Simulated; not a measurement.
# LiAlH4: a trial structure relaxed, part 3 of 3

Aim: relax LiAlH4 from this start, CeAl4Ni type (Cmcm, No. 63), and see where it ends.

DFT PBE, scalar-relativistic, plane waves, PAW. Earlier steps stand in the parts before.

### 4 Relaxing cell and atoms

input.yaml reads:

```yaml
crystal:
  lattice:
    - [1.309894857, -10.8126622554, 0.0]
    - [1.309894857, 10.8126622554, 0.0]
    - [0.0, 0.0, 5.2902471908]
  atoms:
    - { symbol: Li, position: [0.0092025835, 0.9907974165, 0.25] }
    - { symbol: Li, position: [0.9907974165, 0.0092025835, 0.75] }
    - { symbol: Al, position: [0.1778913978, 0.8221086022, 0.25] }
    - { symbol: Al, position: [0.8221086022, 0.1778913978, 0.75] }
    - { symbol: H, position: [0.6976947939, 0.3023052061, 0.0355199948] }
    - { symbol: H, position: [0.3023052061, 0.6976947939, 0.5355199948] }
    - { symbol: H, position: [0.3023052061, 0.6976947939, 0.9644800052] }
    - { symbol: H, position: [0.6976947939, 0.3023052061, 0.4644800052] }
    - { symbol: H, position: [0.5, 0.5, 0.0] }
    - { symbol: H, position: [0.5, 0.5, 0.5] }
    - { symbol: H, position: [0.1046577392, 0.8953422608, 0.25] }
    - { symbol: H, position: [0.8953422608, 0.1046577392, 0.75] }
basis:
  ecutwfc: 420
kpoints:
  mp_grid: { grid: [14, 14, 8] }
hamiltonian:
  xc: pbe
scf:
  occupations: { method: gaussian, width: 0.1 }
output:
  forces: true
  stress: true
  eigenvalues: true
relax:
  adjacent_minimum: "off"
  f_tol: 0.01
  max_steps: 80
  cell: { stress_tol: 0.05 }
```

On the command line:

```console
dft run input.yaml --threads 1 --pin off --max-ram 2560MiB --backend cpu --events-out ev --progress --plain --runs-dir out
```

The log of the run:

```text
Warning: RAYON_NUM_THREADS=1 ignored (pool sized by the plan → 1); use --threads N
basis.fft_grid_basis auto: the FFT boxes are laid along the combinations [[1, 1, 0], [0, 1, 0], [0, 0, 1]] of the cell's own vectors, 2.620, 10.892 and 5.290 Å long. The dense box has 18×75×36 points. Along the cell's own vectors, as sized, it would have 75×75×36, 4.17 times as many. Of the 8 symmetry operations that the crystal satisfies within crystal.symmetry.tolerance (time reversal apart; of a slab, those that keep its plane) the dense box along the cell's own vectors carries 8, and the one as laid loses 4 of those. basis.fft_grid_basis: typed keeps the cell's own vectors: state it where this run's energies or levels are differenced outside the engine with another run's, or held beside a run that keeps those vectors.
Engine: dft, x86_64-unknown-linux-gnu
Pseudopotentials: kind: paw
Pseudopotential: Li, paw, valence charge 3, recommended cutoff 420 eV (normal), Li.paw
Pseudopotential: Al, paw, valence charge 3, recommended cutoff 420 eV (normal), Al.paw
Pseudopotential: H, paw, valence charge 1, recommended cutoff 420 eV (normal), H.paw
Functional definition: PBE
  parameter kappa = 0.804
  parameter beta = 0.06672455060314922
  exchange = pbe_x(kappa = kappa, mu = beta*pi^2/3)
  correlation = pbe_c(beta = beta)
Crystal: 12 atoms, lattice volume = 149.856 Å³
Basis set: ecut = 420 eV, 2941 PW (Γ), FFT grids on a1+a2, a2, a3, exchange–correlation on 36×150×72 points (8 copies of the dense FFT grid, shifted against one another)
Bands: 22, of which v1, the nominal top of the filled ones, is band 10 counted from 1 (9 counted from 0)
Symmetry: 8 space group operations
Space group: Cmcm (ITA 63), of the structure as read, at distance tolerance 5.3e-5 Å
k-points: 285 of 1568
Non-local potential: Li, projectors of the file, l = 0: 3, l = 1: 2, l = 2: 1
Non-local potential: Al, projectors of the file, l = 0: 2, l = 1: 2, l = 2: 1
Non-local potential: H, projectors of the file, l = 0: 2, l = 1: 1
PAW form: soft (Blöchl's): semilocal exchange-correlation on the pseudo side does not see the compensation charge
PAW one-centre angular grid: Li, 110 points (default); XC on 64 Gauss nodes
PAW one-centre angular grid: Al, 110 points (default); XC on 64 Gauss nodes
PAW one-centre angular grid: H, 110 points (default); XC on 64 Gauss nodes
Initial density: superposition of atomic densities (neutral atoms: chi_scale 0, normalization atom), corrected by the library's trained network
Initial wavefunctions: pseudopotential atomic-orbital guess
Functional: x = pbe(κ = 0.804, μ = 0.2195149727645171), c = pbe(β = 0.06672455060314922)
SCF iter   1: F=—  HF=-1611.003688 eV  |F-HF|=—  |Δ(HF+E_count)|=         —  Δρ=3.20e-3  dr2=1.06e-1  ethr=1.77e-3  ⟨swp⟩=6.2  Hψ=37933  notcnv=0  defer=341
preconditioner: auto → LDOS  [metal: Δε(μ)=0.010 eV  Ē_g=9.884 eV  σ=0.100 eV  W_gap=0.05  n_scr=16 (ndim 8)  ℏωp=12.1 eV  f_vac=0.089  D(μ)=1.25/eV (n_scr^D=6)  β→1.0]
SCF iter   2: F=—  HF=-1610.992883 eV  |F-HF|=—  |Δ(HF+E_count)|=   1.08e-2  Δρ=6.58e-4  dr2=6.51e-4  ethr=5.30e-4  ⟨swp⟩=1.9  Hψ=9855  notcnv=0  defer=1318
SCF iter   3: F=—  HF=-1610.993248 eV  |F-HF|=—  |Δ(HF+E_count)|=   3.65e-4  Δρ=1.46e-4  dr2=6.89e-5  ethr=3.25e-6  ⟨swp⟩=2.0  Hψ=6877  notcnv=0  defer=1318
SCF iter   4: F=—  HF=-1610.993403 eV  |F-HF|=—  |Δ(HF+E_count)|=   1.55e-4  Δρ=4.29e-5  dr2=1.22e-5  ethr=3.45e-7  ⟨swp⟩=2.2  Hψ=6477  notcnv=0  defer=1318
SCF iter   5: F=—  HF=-1610.993403 eV  |F-HF|=—  |Δ(HF+E_count)|=   2.78e-7  Δρ=8.38e-6  dr2=3.69e-7  ethr=6.11e-8  ⟨swp⟩=1.3  Hψ=5210  notcnv=0  defer=1318
SCF iter   6: F=-1610.993403 eV  HF=-1610.993403 eV  |F-HF|=3.36e-9  |Δ(HF+E_count)|=   1.14e-7  Δρ=1.78e-6  dr2=9.46e-9  ethr=5.00e-10  ⟨swp⟩=10.0  Hψ=34207  notcnv=0
SCF 1 converged in 6 iterations: F = -1610.993403 eV  dr2 = 9.46e-9
relax step   1: F+E_penalty+E_count = -1610.99340299 eV  Δ(F+E_penalty+E_count) = +0.000e0 eV  max|allowed force component| = 2.402e-2 eV/Å  Δτ_max = 0.0000 Å  P = +0.052 GPa  Ω = 149.856 Å³  (6 SCF iters, dr2 threshold 1.00e-7 eV, accepted)
Crystal: 12 atoms, lattice volume = 150.994 Å³
Basis set: ecut = 420 eV, 2977 PW (Γ), FFT grids on a1+a2, a2, a3, exchange–correlation on 36×150×72 points (8 copies of the dense FFT grid, shifted against one another)
Initial density: handed on by an earlier stage of this run
Initial wavefunctions: those handed on with the density
iter 1 solved again at ethr=1.05e-4 eV; its pass at ethr=3.10e-3 eV (dr2=2.10e-2 eV) is discarded
SCF iter   1: F=—  HF=-1610.996692 eV  |F-HF|=—  |Δ(HF+E_count)|=         —  Δρ=4.22e-3  dr2=2.13e-2  ethr=1.05e-4  ⟨swp⟩=1.9  Hψ=36137  notcnv=0
preconditioner: auto → LDOS  [metal: Δε(μ)=0.014 eV  Ē_g=9.854 eV  σ=0.100 eV  W_gap=0.08  n_scr=16 (ndim 8)  ℏωp=12.1 eV  f_vac=0.089  D(μ)=1.28/eV (n_scr^D=6)  β→1.0]
SCF iter   2: F=—  HF=-1610.993538 eV  |F-HF|=—  |Δ(HF+E_count)|=   3.15e-3  Δρ=7.12e-4  dr2=1.35e-3  ethr=1.05e-4  ⟨swp⟩=2.2  Hψ=8050  notcnv=0
SCF iter   3: F=—  HF=-1610.993331 eV  |F-HF|=—  |Δ(HF+E_count)|=   2.07e-4  Δρ=1.57e-4  dr2=1.15e-4  ethr=6.75e-6  ⟨swp⟩=2.2  Hψ=8081  notcnv=0
SCF iter   4: F=—  HF=-1610.993338 eV  |F-HF|=—  |Δ(HF+E_count)|=   6.70e-6  Δρ=3.60e-5  dr2=2.86e-6  ethr=5.76e-7  ⟨swp⟩=2.2  Hψ=8122  notcnv=0
SCF iter   5: F=—  HF=-1610.993665 eV  |F-HF|=—  |Δ(HF+E_count)|=   3.27e-4  Δρ=9.41e-6  dr2=1.68e-7  ethr=1.43e-8  ⟨swp⟩=2.0  Hψ=8968  notcnv=0
SCF iter   6: F=-1610.993666 eV  HF=-1610.993666 eV  |F-HF|=6.63e-9  |Δ(HF+E_count)|=   3.60e-7  Δρ=1.51e-6  dr2=5.80e-9  ethr=4.30e-10  ⟨swp⟩=6.4  Hψ=29617  notcnv=0
SCF 2 converged in 6 iterations: F = -1610.993666 eV  dr2 = 5.80e-9
relax step   2: F+E_penalty+E_count = -1610.99366575 eV  Δ(F+E_penalty+E_count) = -2.628e-4 eV  max|allowed force component| = 2.402e-2 eV/Å  Δτ_max = 0.0480 Å  P = +0.009 GPa  Ω = 150.994 Å³  energy of the carried Pulay correction = -8.455e-4 eV  (6 SCF iters, dr2 threshold 8.60e-8 eV, accepted)
Crystal: 12 atoms, lattice volume = 150.900 Å³
Basis set: ecut = 420 eV, 2985 PW (Γ), FFT grids on a1+a2, a2, a3, exchange–correlation on 36×150×72 points (8 copies of the dense FFT grid, shifted against one another)
iter 1 solved again at ethr=4.86e-5 eV; its pass at ethr=3.10e-3 eV (dr2=9.72e-3 eV) is discarded
SCF iter   1: F=—  HF=-1610.996107 eV  |F-HF|=—  |Δ(HF+E_count)|=         —  Δρ=2.74e-3  dr2=1.01e-2  ethr=4.86e-5  ⟨swp⟩=2.0  Hψ=31315  notcnv=0
preconditioner: auto → LDOS  [metal: Δε(μ)=0.013 eV  Ē_g=9.856 eV  σ=0.100 eV  W_gap=0.08  n_scr=16 (ndim 8)  ℏωp=12.1 eV  f_vac=0.093  D(μ)=1.27/eV (n_scr^D=6)  β→1.0]
SCF iter   2: F=—  HF=-1610.994748 eV  |F-HF|=—  |Δ(HF+E_count)|=   1.36e-3  Δρ=4.17e-4  dr2=5.13e-4  ethr=4.86e-5  ⟨swp⟩=1.4  Hψ=6917  notcnv=0
SCF iter   3: F=—  HF=-1610.994689 eV  |F-HF|=—  |Δ(HF+E_count)|=   5.89e-5  Δρ=5.95e-5  dr2=4.37e-6  ethr=2.57e-6  ⟨swp⟩=1.7  Hψ=7335  notcnv=0
SCF iter   4: F=—  HF=-1610.994834 eV  |F-HF|=—  |Δ(HF+E_count)|=   1.45e-4  Δρ=9.99e-6  dr2=1.26e-7  ethr=2.19e-8  ⟨swp⟩=2.0  Hψ=8985  notcnv=0
SCF iter   5: F=-1610.994835 eV  HF=-1610.994835 eV  |F-HF|=6.52e-9  |Δ(HF+E_count)|=   2.47e-7  Δρ=2.17e-6  dr2=9.02e-9  ethr=3.07e-10  ⟨swp⟩=6.3  Hψ=29977  notcnv=0
SCF 3 converged in 5 iterations: F = -1610.994835 eV  dr2 = 9.02e-9
relax step   3: F+E_penalty+E_count = -1610.99483469 eV  Δ(F+E_penalty+E_count) = -1.169e-3 eV  max|allowed force component| = 1.013e-2 eV/Å  Δτ_max = 0.0252 Å  P = +0.009 GPa  Ω = 150.900 Å³  energy of the carried Pulay correction = -7.757e-4 eV  (5 SCF iters, dr2 threshold 6.14e-8 eV, accepted)
Crystal: 12 atoms, lattice volume = 150.899 Å³
iter 1 solved again at ethr=9.83e-8 eV; its pass at ethr=3.10e-3 eV (dr2=1.97e-5 eV) is discarded
SCF iter   1: F=—  HF=-1610.994776 eV  |F-HF|=—  |Δ(HF+E_count)|=         —  Δρ=1.06e-4  dr2=1.93e-5  ethr=9.83e-8  ⟨swp⟩=2.3  Hψ=28483  notcnv=0
preconditioner: auto → LDOS  [metal: Δε(μ)=0.016 eV  Ē_g=9.857 eV  σ=0.100 eV  W_gap=0.09  n_scr=16 (ndim 8)  ℏωp=12.1 eV  f_vac=0.091  D(μ)=1.35/eV (n_scr^D=6)  β→1.0]
SCF iter   2: F=—  HF=-1610.994935 eV  |F-HF|=—  |Δ(HF+E_count)|=   1.59e-4  Δρ=2.40e-5  dr2=1.34e-6  ethr=9.67e-8  ⟨swp⟩=2.4  Hψ=8468  notcnv=0
SCF iter   3: F=—  HF=-1610.994934 eV  |F-HF|=—  |Δ(HF+E_count)|=   7.20e-7  Δρ=5.22e-6  dr2=8.17e-8  ethr=6.70e-9  ⟨swp⟩=2.1  Hψ=7687  notcnv=0
SCF iter   4: F=-1610.994934 eV  HF=-1610.994934 eV  |F-HF|=1.16e-10  |Δ(HF+E_count)|=   6.51e-9  Δρ=9.28e-7  dr2=4.26e-9  ethr=9.61e-11  ⟨swp⟩=5.5  Hψ=22155  notcnv=0
SCF 4 converged in 4 iterations: F = -1610.994934 eV  dr2 = 4.26e-9
relax step   4: F+E_penalty+E_count = -1610.99493446 eV  Δ(F+E_penalty+E_count) = -9.977e-5 eV  max|allowed force component| = 6.828e-3 eV/Å  Δτ_max = 0.0034 Å  P = +0.007 GPa  Ω = 150.899 Å³  energy of the carried Pulay correction = -7.752e-4 eV  (4 SCF iters, dr2 threshold 1.92e-8 eV, accepted)
Crystal: 12 atoms, lattice volume = 151.009 Å³
iter 1 solved again at ethr=7.88e-7 eV; its pass at ethr=3.10e-3 eV (dr2=1.58e-4 eV) is discarded
SCF iter   1: F=—  HF=-1610.994805 eV  |F-HF|=—  |Δ(HF+E_count)|=         —  Δρ=2.29e-4  dr2=1.64e-4  ethr=7.88e-7  ⟨swp⟩=2.2  Hψ=29756  notcnv=0
preconditioner: auto → LDOS  [metal: Δε(μ)=0.016 eV  Ē_g=9.854 eV  σ=0.100 eV  W_gap=0.09  n_scr=16 (ndim 8)  ℏωp=12.1 eV  f_vac=0.091  D(μ)=1.35/eV (n_scr^D=6)  β→1.0]
SCF iter   2: F=—  HF=-1610.994780 eV  |F-HF|=—  |Δ(HF+E_count)|=   2.50e-5  Δρ=4.80e-5  dr2=7.20e-6  ethr=7.88e-7  ⟨swp⟩=1.7  Hψ=6937  notcnv=0
SCF iter   3: F=—  HF=-1610.994937 eV  |F-HF|=—  |Δ(HF+E_count)|=   1.57e-4  Δρ=1.76e-5  dr2=8.95e-7  ethr=3.60e-8  ⟨swp⟩=2.0  Hψ=8759  notcnv=0
SCF iter   4: F=—  HF=-1610.994938 eV  |F-HF|=—  |Δ(HF+E_count)|=   5.15e-8  Δρ=5.45e-6  dr2=1.42e-7  ethr=4.48e-9  ⟨swp⟩=2.1  Hψ=8122  notcnv=0
SCF iter   5: F=—  HF=-1610.994937 eV  |F-HF|=—  |Δ(HF+E_count)|=   1.08e-8  Δρ=1.36e-6  dr2=9.24e-9  ethr=7.08e-10  ⟨swp⟩=1.0  Hψ=6270  notcnv=0
SCF iter   6: F=-1610.994937 eV  HF=-1610.994937 eV  |F-HF|=2.93e-11  |Δ(HF+E_count)|=  2.70e-10  Δρ=1.47e-7  dr2=9.28e-11  ethr=4.29e-11  ⟨swp⟩=4.7  Hψ=16822  notcnv=0
SCF 5 converged in 6 iterations: F = -1610.994937 eV  dr2 = 9.28e-11
relax step   5: F+E_penalty+E_count = -1610.99493749 eV  Δ(F+E_penalty+E_count) = -3.032e-6 eV  max|allowed force component| = 1.558e-3 eV/Å  Δτ_max = 0.0049 Å  P = +0.003 GPa  Ω = 151.009 Å³  energy of the carried Pulay correction = -8.562e-4 eV  (6 SCF iters, dr2 threshold 8.57e-9 eV, accepted)
Initial wavefunctions: pseudopotential atomic-orbital guess (no wavefunctions were taken with the density)
iter 1 solved again at ethr=3.01e-7 eV; its pass at ethr=3.10e-3 eV (dr2=6.01e-5 eV) is discarded
SCF iter   1: F=—  HF=-1610.994882 eV  |F-HF|=—  |Δ(HF+E_count)|=         —  Δρ=8.24e-5  dr2=4.09e-7  ethr=3.01e-7  ⟨swp⟩=2.8  Hψ=52964  notcnv=0
preconditioner: auto → LDOS  [metal: Δε(μ)=0.016 eV  Ē_g=9.853 eV  σ=0.100 eV  W_gap=0.09  n_scr=16 (ndim 8)  ℏωp=12.1 eV  f_vac=0.091  D(μ)=1.36/eV (n_scr^D=6)  β→1.0]
SCF iter   2: F=—  HF=-1610.995810 eV  |F-HF|=—  |Δ(HF+E_count)|=   9.28e-4  Δρ=7.02e-6  dr2=1.16e-7  ethr=2.05e-9  ⟨swp⟩=3.1  Hψ=10749  notcnv=0
SCF iter   3: F=—  HF=-1610.995810 eV  |F-HF|=—  |Δ(HF+E_count)|=   2.68e-8  Δρ=2.01e-6  dr2=4.40e-9  ethr=5.79e-10  ⟨swp⟩=2.2  Hψ=8189  notcnv=0
SCF iter   4: F=—  HF=-1610.995810 eV  |F-HF|=—  |Δ(HF+E_count)|=   1.98e-7  Δρ=3.99e-7  dr2=4.44e-10  ethr=2.20e-11  ⟨swp⟩=2.0  Hψ=8396  notcnv=0
SCF iter   5: F=-1610.995810 eV  HF=-1610.995810 eV  |F-HF|=5.46e-12  |Δ(HF+E_count)|=  4.55e-10  Δρ=6.24e-8  dr2=6.65e-12  ethr=1.00e-12  ⟨swp⟩=5.8  Hψ=22122  notcnv=0
SCF 6 converged in 5 iterations: F = -1610.995810 eV  dr2 = 6.65e-12
relax step   6: F+E_penalty+E_count = -1610.99580990 eV  Δ(F+E_penalty+E_count) = -8.724e-4 eV  max|allowed force component| = 1.132e-3 eV/Å  Δτ_max = 0.0000 Å  P = +0.007 GPa  Ω = 151.009 Å³  stress off target by 2.10e-2 GPa  SCF on the basis re-selected at this cell (its energy is not comparable with the rows above)  (5 SCF iters)
basis re-selected at this cell: Δ(F+E_penalty+E_count) = -8.724e-4 eV, ΔP = +0.005 GPa vs the last step (what re-selecting the basis moved, of the pressure what is left beyond the Pulay correction that the steps carried, after the strain that the cell walked since its last selection, with what the two solves' SCF thresholds leave and, on support functions, any second-order correction that the steps lacked; it is no measure of the basis error at this ecutwfc). This SCF's stress stands 2.10e-2 GPa from its target on what of the cell is left free (relax.cell.stress_tol is 5.00e-2 GPa) and its largest allowed force component is 1.13e-3 eV/Å (relax.f_tol is 1.00e-2 eV/Å): within both
SCF converged after 5 iterations
Free energy (F): -1610.995810 eV
Harris-Foulkes:  -1610.995810 eV  (|F-HF|=5.46e-12)
Internal energy: -1610.989023 eV  (E = F + TS)
E sigma→0 (E₀):  -1610.992416 eV
Entropy (-TS):   -0.006787 eV (-0.566 meV/atom)
Fermi energy:    0.868847 eV
--- Per-component energies (eV) ---
  E_band       = -240.787298
  E_kinetic    = 198.706218
  E_local      = -552.855235  (includes V_loc(G=0)·N_el)
  E_nonlocal   = -34.315064
  E_hartree    = 181.338735
  E_xc         = -172.001179
  E_vxc        = -177.058186  (∫ρ·V_xc dr)
  E_paw        = -980.974086  (= ΣΔE_a)
  E_vpaw       = -37.932666  (= ΣTr[D̂ρ^β])
  E_aug_tail   = -0.009838  (compensation charges beyond the density's cutoff)
  E_ewald      = -250.878574
  E_smearing   = -0.006787  (= −TS)
  E_closure    = 0.000000  (closes the sum)
  Σ components = -1610.995810   (vs F -1610.995810, Δ=0.00e0)
--- Forces (eV/Å), atoms counted from 1 ---
  atom   1  Li     0.00000000     0.00068398     0.00000000
  atom   2  Li    -0.00000000    -0.00068398    -0.00000000
  atom   3  Al     0.00000000    -0.00089124     0.00000000
  atom   4  Al     0.00000000     0.00089124    -0.00000000
  atom   5  H     -0.00000000     0.00070856     0.00076969
  atom   6  H     -0.00000000    -0.00070856     0.00076969
  atom   7  H      0.00000000    -0.00070856    -0.00076969
  atom   8  H      0.00000000     0.00070856    -0.00076969
  atom   9  H     -0.00000000     0.00000000     0.00000000
  atom  10  H     -0.00000000     0.00000000     0.00000000
  atom  11  H     -0.00000000    -0.00113214    -0.00000000
  atom  12  H      0.00000000     0.00113214     0.00000000
  max |Σ_I F_I| component: 5.08e-21 eV/Å
--- Stress (GPa, compression-positive) ---
       -0.002423      -0.000000      -0.000000
       -0.000000       0.021002       0.000000
       -0.000000       0.000000       0.003655
  P = ⅓ Tr σ = 0.0074 GPa (0.074 kbar)
--- Band table (eV; the first three rows and the last of 285) ---
  k-point 0: bands = ["-43.9330", "-43.9030", "-9.5847", "-8.7691", "-5.1426", "-4.6666", "-3.9900", "-3.7986", "-2.7252", "-1.7361", "1.6281", "2.7974", "3.7079", "3.8353", "5.1059", "5.7506", "5.8807", "8.0144", "8.2641", "8.8490", "8.9570", "10.3670"]
  k-point 1: bands = ["-43.9318", "-43.9042", "-9.5447", "-8.7810", "-5.2004", "-4.6899", "-4.0592", "-3.8047", "-2.6801", "-1.7948", "1.8802", "2.8341", "3.5753", "3.9857", "5.1948", "5.7767", "5.8839", "8.1569", "8.3812", "8.7026", "9.0123", "10.3341"]
  k-point 2: bands = ["-43.9286", "-43.9074", "-9.4312", "-8.8272", "-5.3115", "-4.8159", "-4.1385", "-3.8326", "-2.5754", "-1.9435", "2.5548", "2.8417", "3.3091", "4.4572", "5.4241", "5.6721", "6.2030", "7.6738", "8.4007", "9.2277", "9.5940", "9.6262"]
  k-point 284: bands = ["-43.9180", "-43.9180", "-9.0833", "-9.0833", "-5.2754", "-5.2754", "-3.9637", "-3.9637", "-2.3437", "-2.3437", "3.2915", "3.2915", "3.9307", "3.9307", "5.4591", "5.4591", "7.7381", "7.7381", "8.3640", "8.3640", "9.5274", "9.5274"]
--- Relaxed structure (5 steps of the walk, 5 accepted, 1 SCFs on fresh bases) ---
  F+E_penalty+E_count = -1610.99580990 eV   max|allowed force component| = 1.132e-3 eV/Å   (the final SCF, on the basis selected at the relaxed cell)
  cell:  # Å, volume = 151.0087 Å³
    - [1.310909869942665, -10.944667395098067, -4.1856843936953145e-18]
    - [1.310909869942665, 10.944667395098067, 4.1856843936953145e-18]
    - [-7.672756757773339e-34, 2.0479050008487373e-18, 5.262553595096962]
  atoms:
    - { symbol: Li, position: [0.009931266198533628, 0.9900687338014662, 0.25] }
    - { symbol: Li, position: [0.9900687338014662, 0.009931266198533628, 0.75] }
    - { symbol: Al, position: [0.17737046162634384, 0.822629538373656, 0.25] }
    - { symbol: Al, position: [0.822629538373656, 0.17737046162634384, 0.75] }
    - { symbol: H, position: [0.6966787639670143, 0.30332123603298555, 0.03432577134304449] }
    - { symbol: H, position: [0.30332123603298555, 0.6966787639670143, 0.5343257713430444] }
    - { symbol: H, position: [0.30332123603298555, 0.6966787639670143, 0.9656742286569553] }
    - { symbol: H, position: [0.6966787639670143, 0.30332123603298555, 0.46567422865695557] }
    - { symbol: H, position: [0.49999999999999994, 0.49999999999999994, -2.1348289073708806e-21] }
    - { symbol: H, position: [0.49999999999999994, 0.49999999999999994, 0.5] }
    - { symbol: H, position: [0.10498007102109363, 0.8950199289789063, 0.25] }
    - { symbol: H, position: [0.8950199289789063, 0.10498007102109363, 0.75] }
```

It took 3.4 min on 1 thread of Intel Xeon Platinum 8375C at 2.90GHz (Ice Lake), shared host; peak memory 1 GiB.

Step by step:

```csv
step,E - E(step 1) (eV/cell),largest force component (eV/Å),pressure (GPa),volume (Å³)
1,0.0000,0.0240,0.05,149.86
2,-0.0003,0.0240,0.01,150.99
3,-0.0014,0.0101,0.01,150.90
4,-0.0015,0.0068,0.01,150.90
5,-0.0015,0.0016,0.00,151.01
6,-0.0024,0.0011,0.01,151.01
```

Step 1 is the start. Step 6 repeats the geometry before it on a plane-wave basis chosen anew for that cell, so its energy need not be comparable with the rows above.

Lengths and angles in the start's conventional setting:

|  | before | after | change |
| --- | --- | --- | --- |
| a (Å) | 2.620 | 2.622 | +0.1 % |
| b (Å) | 21.625 | 21.889 | +1.2 % |
| c (Å) | 5.290 | 5.263 | -0.5 % |
| volume (Å³/atom) | 12.49 | 12.58 | +0.8 % |
| shortest distance (Å) | 1.584 | 1.585 | +0.1 % |
| space group (0.01 Å) | Cmcm | Cmcm | same |

The run keeps the 8 symmetry operations of the start, so it could not have lowered the symmetry.

### 5 Changed: chi_scale 0.3

input.yaml reads:

```yaml
crystal:
  lattice:
    - [1.3109098699, -10.9446673951, 0.0]
    - [1.3109098699, 10.9446673951, 0.0]
    - [0.0, 0.0, 5.2625535951]
  atoms:
    - { symbol: Li, position: [0.0099312662, 0.9900687338, 0.25] }
    - { symbol: Li, position: [0.9900687338, 0.0099312662, 0.75] }
    - { symbol: Al, position: [0.1773704616, 0.8226295384, 0.25] }
    - { symbol: Al, position: [0.8226295384, 0.1773704616, 0.75] }
    - { symbol: H, position: [0.696678764, 0.303321236, 0.0343257713] }
    - { symbol: H, position: [0.303321236, 0.696678764, 0.5343257713] }
    - { symbol: H, position: [0.303321236, 0.696678764, 0.9656742287] }
    - { symbol: H, position: [0.696678764, 0.303321236, 0.4656742287] }
    - { symbol: H, position: [0.5, 0.5, 0.0] }
    - { symbol: H, position: [0.5, 0.5, 0.5] }
    - { symbol: H, position: [0.104980071, 0.895019929, 0.25] }
    - { symbol: H, position: [0.895019929, 0.104980071, 0.75] }
basis:
  ecutwfc: 420
kpoints:
  mp_grid: { grid: [14, 14, 8] }
hamiltonian:
  xc: pbe
scf:
  occupations: { method: gaussian, width: 0.1 }
  initial_density: { chi_scale: 0.3 }
output:
  forces: true
  eigenvalues: true
  stress: true
```

On the command line:

```console
dft run input.yaml --threads 1 --pin off --max-ram 2560MiB --backend cpu --events-out ev --progress --plain --runs-dir out
```

The log of the run (excerpt; [...] marks lines left out):

```text
Warning: RAYON_NUM_THREADS=1 ignored (pool sized by the plan → 1); use --threads N
[...]
[... 5 set-up lines as earlier in the session ...]
[...]
Crystal: 12 atoms, lattice volume = 151.009 Å³
[...]
  atom   5  H      0.00000000     0.00071136     0.00078046
  atom   6  H      0.00000000    -0.00071136     0.00078046
  atom   7  H      0.00000000    -0.00071136    -0.00078046
  atom   8  H      0.00000000     0.00071136    -0.00078046
[...]
--- Stress (GPa, compression-positive) ---
       -0.002235       0.000000       0.000000
        0.000000       0.021051       0.000000
        0.000000       0.000000       0.003563
  P = ⅓ Tr σ = 0.0075 GPa (0.075 kbar)
--- Band table (eV; the first three rows and the last of 285) ---
[... band rows left out ...]
[...]
```

It took 56 s on 1 thread of Intel Xeon Platinum 8375C at 2.90GHz (Ice Lake), shared host; peak memory 0.96 GiB.

```tsv
run	ending	energy change	pressure (GPa)	gap (eV)	force (eV/Å)	cycles	time
step 4	converged	0	0.0	0.00	0.00	-	3.4 min
variant	converged	0.0 meV/atom	0.0	0.00	0.00	14	56 s
```

The changed start doesn't alter the result here (within 0.5 meV/atom).

### 6 Results

What follows sums up all 3 parts. Changes of volume or cell count from the first structure of part 1.

Formation energies count from the elements, computed with the same settings in runs not shown here.

| quantity | value |
| --- | --- |
| cell (conventional) | a = 2.622 Å, b = 21.889 Å, c = 5.263 Å, α = 90.00°, β = 90.00°, γ = 90.00° |
| space group | Cmcm (No. 63) |
| volume | 12.58 Å³/atom |
| gap on the mesh | none (metal) |
| formation energy from the elements | +0.030 eV/atom |

In words: The space group stayed Cmcm, and from the first guess the volume went from 9.08 to 12.58 Å³/atom. The formation energy of +0.03 eV/atom is positive, so the elements lie lower than this structure; another structure of the compound can lie lower.
